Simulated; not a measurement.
# Hf2NO2: the cost of one run

Computed with an electronic-structure code (DFT PBE+D3(BJ), scalar-relativistic, plane waves, PAW, unless a step's input says otherwise).

2 further runs of the same task are left out: 2 set aside as unsound or not needed.

## (1) The starting structure

It takes space group P-3m1 (No. 164, trigonal). The conventional cell has a = 3.214 Å, b = 3.214 Å, c = 34.000 Å, α = 90.00°, β = 90.00°, γ = 120.00°. Around Hf (site symmetry 3m) lie 3 O at 2.10 Å and 3 N at 2.29 Å. Around N (site symmetry -3m) lie 6 Hf at 2.29 Å. O (site symmetry 3m) is surrounded by 3 Hf at 2.10 Å.

Structure file:

```cif
data_structure
_symmetry_space_group_name_H-M 'P-3m1'
_symmetry_Int_Tables_number 164
_cell_length_a 3.2143
_cell_length_b 3.2143
_cell_length_c 34.0000
_cell_angle_alpha 90.000
_cell_angle_beta 90.000
_cell_angle_gamma 120.000
_cell_volume 304.21
loop_
_atom_site_label
_atom_site_type_symbol
_atom_site_symmetry_multiplicity
_atom_site_Wyckoff_symbol
_atom_site_fract_x
_atom_site_fract_y
_atom_site_fract_z
_atom_site_occupancy
Hf1 Hf 2 d 0.33333 0.66667 0.53928 1
N1 N 1 b 0.00000 0.00000 0.50000 1
O1 O 2 d 0.66667 0.33333 0.56841 1
```

This is the layer as relaxed in an earlier run (-32970.2000 eV a cell), work function 4.54 eV.

## (2) Level of theory: PBE+D3(BJ) with spin-orbit coupling

The sheet is isolated along c: the input cuts the Coulomb interaction between periodic copies.

Input file input.yaml:

```yaml
crystal:
  lattice:
    - [3.2142604854, 0.0, 0.0]
    - [-1.6071302427, 2.7836312347, 0.0]
    - [0.0, 0.0, 34.0]
  atoms:
    - { symbol: Hf, position: [0.3333333333, 0.6666666667, 0.5392837018] }
    - { symbol: Hf, position: [0.6666666667, 0.3333333333, 0.4607162982] }
    - { symbol: "N", position: [0.0, 0.0, 0.5] }
    - { symbol: O, position: [0.6666666667, 0.3333333333, 0.5684107782] }
    - { symbol: O, position: [0.3333333333, 0.6666666667, 0.4315892218] }
  periodic: [true, true, false]
basis:
  ecutwfc: 420
kpoints:
  mp_grid: { grid: [12, 12, 1] }
  band_path:
    path:
      - [0, 0, 0]
      - [0.5, 0, 0]
      - [0.3333333333333, 0.3333333333333, 0]
      - [0, 0, 0]
    npoints: 16
hamiltonian:
  xc: pbe
  dispersion: d3bj
scf:
  occupations: { method: gaussian, width: 0.1 }
output:
  forces: true
  stress: true
  eigenvalues: true
  populations: true
magnetization:
  noncollinear: true
  spin_orbit: true
```

Launch:

```console
> dft run input.yaml --threads 1 --pin off --max-ram 2560MiB --backend cpu --events-out ev --progress --plain --runs-dir out
```

Q: Estimate wall time and peak memory on 1 thread of Intel Xeon at 2.70GHz, shared host.

About 6.7 min, with a peak of 1.8 GiB.
